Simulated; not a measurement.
# CdS: the crystal squeezed far, part 2 of 3

How does CdS (zincblende type) answer strong compression? Methods of the runs shown: PAW. Its runs: cell relaxed at zero pressure (PAW); volume scaled by 1 (PAW); volume scaled by 0.94 (PAW); volume scaled by 0.88 (PAW); volume scaled by 0.8 (PAW); volume scaled by 0.72 (PAW); volume scaled by 0.64 (PAW); volume scaled by 0.55 (PAW and PAW (core large)).

DFT r²SCAN; a cell built from a prototype (zincblende type), not taken from measurement. The steps go on from the part before.

### Step 5. Volume scaled by 0.88, PAW

Contents of input.yaml:

```yaml
crystal:
  lattice:
    - [0.0, 2.8165991439, 2.8165991439]
    - [2.8165991439, 0.0, 2.8165991439]
    - [2.8165991439, 2.8165991439, 0.0]
  atoms:
    - { symbol: Cd, position: [0.0, 0.0, 0.0] }
    - { symbol: S, position: [0.25, 0.25, 0.25] }
kpoints:
  mp_grid: { grid: [13, 13, 13] }
scf:
  occupations: { method: fermi_dirac, width: 0.1 }
hamiltonian:
  xc: r2scan
  pseudopotentials: { kind: paw }
output:
  forces: true
  stress: true
  eigenvalues: true
  populations: true
  write_density: true
  write_potential: true
  elf: true
  volumetric_format: npy
```

The run is started by

```console
$ dft run input.yaml --threads 1 --pin off --max-ram 2048MiB --backend cpu --events-out ev --progress --plain --runs-dir out
```

Log, shortened:

```text
[...]
Pseudopotentials: kind: paw
Pseudopotential: Cd, paw, valence charge 20, recommended cutoff 500 eV (meta_gga)
Pseudopotential: S, paw, valence charge 6, recommended cutoff 500 eV (meta_gga)
Functional definition: r2SCAN
[...]
Crystal: 2 atoms, lattice volume = 44.689 Å³
Basis set: ecut = 500 eV, 1139 PW (Γ), exchange–correlation on 120×120×120 points (64 copies of the dense FFT grid, shifted against one another)
[...]
       -0.000000       0.000000      10.259881
  P = ⅓ Tr σ = 10.2599 GPa (102.599 kbar)
--- Band table (eV; the first three rows and the last of 84) ---
  k-point 0: bands = ["-96.0953", "-56.2602", "-56.2602", "-56.2602", "-5.3633", "-0.2267", "-0.2267", "-0.2267", "0.4477", "0.4477", "8.2298", "8.2298", "8.2298", "10.0506", "15.2261", "15.2261", "15.2261"]
[...]
--- Löwdin populations: 2 sites ---
  site symbol       q [e]
     0     Cd     18.6707
     1      S      7.1326
  spilling = 0.007568 (of n_electrons = 26.000000)
```

It took 27 s on 1 thread of Intel Xeon at 2.50GHz (Skylake/Cascade Lake), shared host; peak memory 0.51 GiB.

Read from it: pressure 10.26 GPa; gap on the k mesh 1.82 eV (an odd mesh misses the zone boundary).

The fields are shown in the conventional cell of this run's space group, carried over from its grid by interpolation.

Density in a lattice plane of the grid's cell (edges 5.63 and 5.63 Å, at 0.000 of the third edge), which holds Cd.

Ten even steps from '0' (0.01 e/Å³) to '9' (26.48 e/Å³):
```
752100000000000000000125
221000000000000000000012
000000000000000000000000
000000000000000000000000
000000000000000000000000
000000000000000000000000
000000000000000000000000
000000000012221000000000
000000000125752100000000
000000000147974100000000
000000000125752100000000
000000000012221000000000
000000000000000000000000
000000000000000000000000
000000000000000000000000
000000000000000000000000
000000000000000000000000
221000000000000000000012
752100000000000000000125
974100000000000000000147
```
Columns run along the first of these edges and rows up along the second, over one cell in 24 and 20 even steps from the bottom left corner. Atoms in the plane (fractional): Cd at (0.00, 0.00), Cd at (0.50, 0.50).

ELF in the same plane.

Ten even steps from '0' (0.01) to '9' (0.92):
```
875421100000000000112457
554311111000000011111345
332112332100000123321123
111124544210001244542111
111235553211111235553211
001244542111111124544210
000123321123332112332100
000011111345554311111000
000000112457875421100000
000000112468986421100000
000000112457875421100000
000011111345554311111000
000123321123332112332100
001244542111111124544210
111235553211111235553211
111124544210001244542111
332112332100000123321123
554311111000000011111345
875421100000000000112457
986421100000000000112468
```
Columns run along the first of these edges and rows up along the second, over one cell in 24 and 20 even steps from the bottom left corner. Atoms in the plane (fractional): Cd at (0.00, 0.00), Cd at (0.50, 0.50).

Both are smooth fields of the valence electrons: close to the nuclei they are not physical.

The highest ELF values outside the cores: 0.88 in the shell around S, 0.8 Å from S.

### Step 6. Volume scaled by 0.8, PAW

Contents of input.yaml:

```yaml
crystal:
  lattice:
    - [0.0, 2.7285221344, 2.7285221344]
    - [2.7285221344, 0.0, 2.7285221344]
    - [2.7285221344, 2.7285221344, 0.0]
  atoms:
    - { symbol: Cd, position: [0.0, 0.0, 0.0] }
    - { symbol: S, position: [0.25, 0.25, 0.25] }
kpoints:
  mp_grid: { grid: [13, 13, 13] }
  band_path:
    path:
      - [0.0, 0.0, 0.0]
      - [-0.5, -0.5, 0.0]
      - [-0.375, -0.375, 0.25]
      - [-0.375, 0.0, 0.375]
      - [0.0, 0.0, 0.0]
      - [0.0, 0.0, 0.5]
      - [-0.5, -0.25, 0.25]
      - [-0.5, -0.5, 0.0]
    npoints: 8
scf:
  occupations: { method: fermi_dirac, width: 0.1 }
hamiltonian:
  xc: r2scan
  pseudopotentials: { kind: paw }
output:
  forces: true
  stress: true
  eigenvalues: true
  populations: true
  dos: { projected: true, de: 0.2, e_range: [-14, 8] }
  write_density: true
  write_potential: true
  elf: true
  volumetric_format: npy
```

The run is started by

```console
$ dft run input.yaml --threads 1 --pin off --max-ram 2048MiB --backend cpu --events-out ev --progress --plain --runs-dir out
```

Log, shortened:

```text
[...]
Pseudopotentials: kind: paw
Pseudopotential: Cd, paw, valence charge 20, recommended cutoff 500 eV (meta_gga)
Pseudopotential: S, paw, valence charge 6, recommended cutoff 500 eV (meta_gga)
Functional definition: r2SCAN
[...]
Crystal: 2 atoms, lattice volume = 40.627 Å³
Basis set: ecut = 500 eV, 965 PW (Γ), exchange–correlation on 120×120×120 points (64 copies of the dense FFT grid, shifted against one another)
[...]
       -0.000000       0.000000      22.174680
  P = ⅓ Tr σ = 22.1747 GPa (221.747 kbar)
--- Band table (eV; the first three rows and the last of 84) ---
  k-point 0: bands = ["-94.7992", "-54.9670", "-54.9670", "-54.9670", "-4.5127", "0.8422", "0.8422", "0.8422", "1.6972", "1.6972", "9.8662", "9.8662", "9.8662", "11.8670", "16.7362", "16.7362", "16.7362"]
[...]
--- Löwdin populations: 2 sites ---
  site symbol       q [e]
     0     Cd     18.6493
     1      S      7.1400
  spilling = 0.008102 (of n_electrons = 26.000000)
```

Run time: 29 s. Hardware: 1 thread of Intel Xeon at 2.50GHz (Skylake/Cascade Lake), shared host; peak memory 0.51 GiB.

In short: pressure 22.17 GPa; gap 2.00 eV, direct at Γ.

The fields are shown in the conventional cell of this run's space group, carried over from its grid by interpolation.

Density in a lattice plane of the grid's cell (edges 5.46 and 5.46 Å, at 0.000 of the third edge), which holds Cd.

Values in e/Å³, 12 rows by 12 columns:
```
11.47  4.96  0.62  0.14  0.07  0.04  0.03  0.04  0.07  0.14  0.62  4.97
 1.13  0.62  0.26  0.17  0.11  0.07  0.05  0.07  0.11  0.17  0.26  0.62
 0.14  0.14  0.17  0.19  0.17  0.14  0.14  0.14  0.17  0.19  0.17  0.14
 0.05  0.07  0.11  0.17  0.26  0.62  1.13  0.62  0.26  0.17  0.11  0.07
 0.03  0.04  0.07  0.14  0.62  4.96 11.47  4.97  0.62  0.14  0.07  0.04
 0.02  0.03  0.05  0.14  1.13 11.47 26.48 11.47  1.13  0.14  0.05  0.03
 0.03  0.04  0.07  0.14  0.62  4.97 11.47  4.96  0.62  0.14  0.07  0.04
 0.05  0.07  0.11  0.17  0.26  0.62  1.13  0.62  0.26  0.17  0.11  0.07
 0.14  0.14  0.17  0.19  0.17  0.14  0.14  0.14  0.17  0.19  0.17  0.14
 1.13  0.62  0.26  0.17  0.11  0.07  0.05  0.07  0.11  0.17  0.26  0.62
11.47  4.97  0.62  0.14  0.07  0.04  0.03  0.04  0.07  0.14  0.62  4.96
26.48 11.47  1.13  0.14  0.05  0.03  0.02  0.03  0.05  0.14  1.13 11.47
```
Columns run along the first of these edges and rows up along the second, over one cell in 12 and 12 even steps from the bottom left corner. Atoms in the plane (fractional): Cd at (0.00, 0.00), Cd at (0.50, 0.50).

ELF in the same plane.

Ten even steps from ' ' (0.01) to '@' (0.92):
```
%%##**==::......                  ......::==**##
++++==--......::....          ....::......--==++
----::....::------::..      ..::------::....::--
........::==++++==::..      ..::==++++==::......
......::==++++++==::..........::==++++++==::....
    ..::==++++==::..............::==++++==::..  
    ..::------::....::------::....::------::..  
      ....::......--==++**++==--......::....    
          ......::==**##%%##**==::......        
            ....--==**@@@@@@**==--....          
          ......::==**##%%##**==::......        
      ....::......--==++++++==--......::....    
    ..::------::....::------::....::------::..  
    ..::==++++==::..............::==++++==::..  
......::==++++++==::..........::==++++++==::....
........::==++++==::..      ..::==++++==::......
----::....::------::..      ..::------::....::--
**++==--......::....          ....::......--==++
%%##**==::......                  ......::==**##
@@@@**==--....                      ....--==**@@
```
Columns run along the first of these edges and rows up along the second, over one cell in 24 and 20 even steps from the bottom left corner. Atoms in the plane (fractional): Cd at (0.00, 0.00), Cd at (0.50, 0.50).

Both are smooth fields of the valence electrons: close to the nuclei they are not physical.

Maxima of ELF outside the ion cores: 0.87 in the shell around S, 0.8 Å from S.

### Step 7. Volume scaled by 0.72, PAW

Contents of input.yaml:

```yaml
crystal:
  lattice:
    - [0.0, 2.6343591564, 2.6343591564]
    - [2.6343591564, 0.0, 2.6343591564]
    - [2.6343591564, 2.6343591564, 0.0]
  atoms:
    - { symbol: Cd, position: [0.0, 0.0, 0.0] }
    - { symbol: S, position: [0.25, 0.25, 0.25] }
kpoints:
  mp_grid: { grid: [13, 13, 13] }
scf:
  occupations: { method: fermi_dirac, width: 0.1 }
hamiltonian:
  xc: r2scan
  pseudopotentials: { kind: paw }
output:
  forces: true
  stress: true
  eigenvalues: true
  populations: true
```

The run is started by

```console
$ dft run input.yaml --threads 1 --pin off --max-ram 2048MiB --backend cpu --events-out ev --progress --plain --runs-dir out
```

Log, shortened:

```text
[...]
Pseudopotentials: kind: paw
Pseudopotential: Cd, paw, valence charge 20, recommended cutoff 500 eV (meta_gga)
Pseudopotential: S, paw, valence charge 6, recommended cutoff 500 eV (meta_gga)
Functional definition: r2SCAN
[...]
Crystal: 2 atoms, lattice volume = 36.564 Å³
Basis set: ecut = 500 eV, 941 PW (Γ), exchange–correlation on 120×120×120 points (64 copies of the dense FFT grid, shifted against one another)
[...]
       -0.000000       0.000000      41.325616
  P = ⅓ Tr σ = 41.3256 GPa (413.256 kbar)
--- Band table (eV; the first three rows and the last of 84) ---
  k-point 0: bands = ["-93.2739", "-53.4466", "-53.4466", "-53.4466", "-3.4837", "2.0789", "2.0789", "2.0789", "3.1604", "3.1604", "11.9043", "11.9043", "11.9043", "14.0667", "18.5617", "18.5617", "18.5617"]
[...]
--- Löwdin populations: 2 sites ---
  site symbol       q [e]
     0     Cd     18.6239
     1      S      7.1459
  spilling = 0.008851 (of n_electrons = 26.000000)
```

Wall time 18 s (1 thread of Intel Xeon at 2.50GHz (Skylake/Cascade Lake), shared host); peak memory 0.49 GiB.

In short: pressure 41.33 GPa; gap on the k mesh 2.16 eV (an odd mesh misses the zone boundary).

### Step 8. Volume scaled by 0.64, PAW

input.yaml, as its differences from that of step 7:

```diff
@@ -2,5 +2,5 @@
   lattice:
-    - [0.0, 2.6343591564, 2.6343591564]
-    - [2.6343591564, 0.0, 2.6343591564]
-    - [2.6343591564, 2.6343591564, 0.0]
+    - [0.0, 2.5329355743, 2.5329355743]
+    - [2.5329355743, 0.0, 2.5329355743]
+    - [2.5329355743, 2.5329355743, 0.0]
   atoms:
```

The run is started by

```console
$ dft run input.yaml --threads 1 --pin off --max-ram 2048MiB --backend cpu --events-out ev --progress --plain --runs-dir out
```

Log, shortened:

```text
[...]
Pseudopotentials: kind: paw
Pseudopotential: Cd, paw, valence charge 20, recommended cutoff 500 eV (meta_gga)
Pseudopotential: S, paw, valence charge 6, recommended cutoff 500 eV (meta_gga)
Functional definition: r2SCAN
[...]
Crystal: 2 atoms, lattice volume = 32.501 Å³
Basis set: ecut = 500 eV, 869 PW (Γ), exchange–correlation on 108×108×108 points (64 copies of the dense FFT grid, shifted against one another)
[...]
       -0.000000       0.000000      73.081399
  P = ⅓ Tr σ = 73.0814 GPa (730.814 kbar)
--- Band table (eV; the first three rows and the last of 84) ---
  k-point 0: bands = ["-91.4402", "-51.6215", "-51.6215", "-51.6215", "-2.2053", "3.5463", "3.5463", "3.5463", "4.9093", "4.9093", "14.4910", "14.4910", "14.4910", "16.7741", "20.8241", "20.8241", "20.8241"]
[...]
--- Löwdin populations: 2 sites ---
  site symbol       q [e]
     0     Cd     18.5924
     1      S      7.1501
  spilling = 0.009902 (of n_electrons = 26.000000)
```

Wall time 21 s (1 thread of Intel Xeon at 2.50GHz (Skylake/Cascade Lake), shared host); peak memory 0.45 GiB.

In short: pressure 73.08 GPa; gap on the k mesh 2.28 eV (an odd mesh misses the zone boundary).

(Continued in part 3 of 3.)
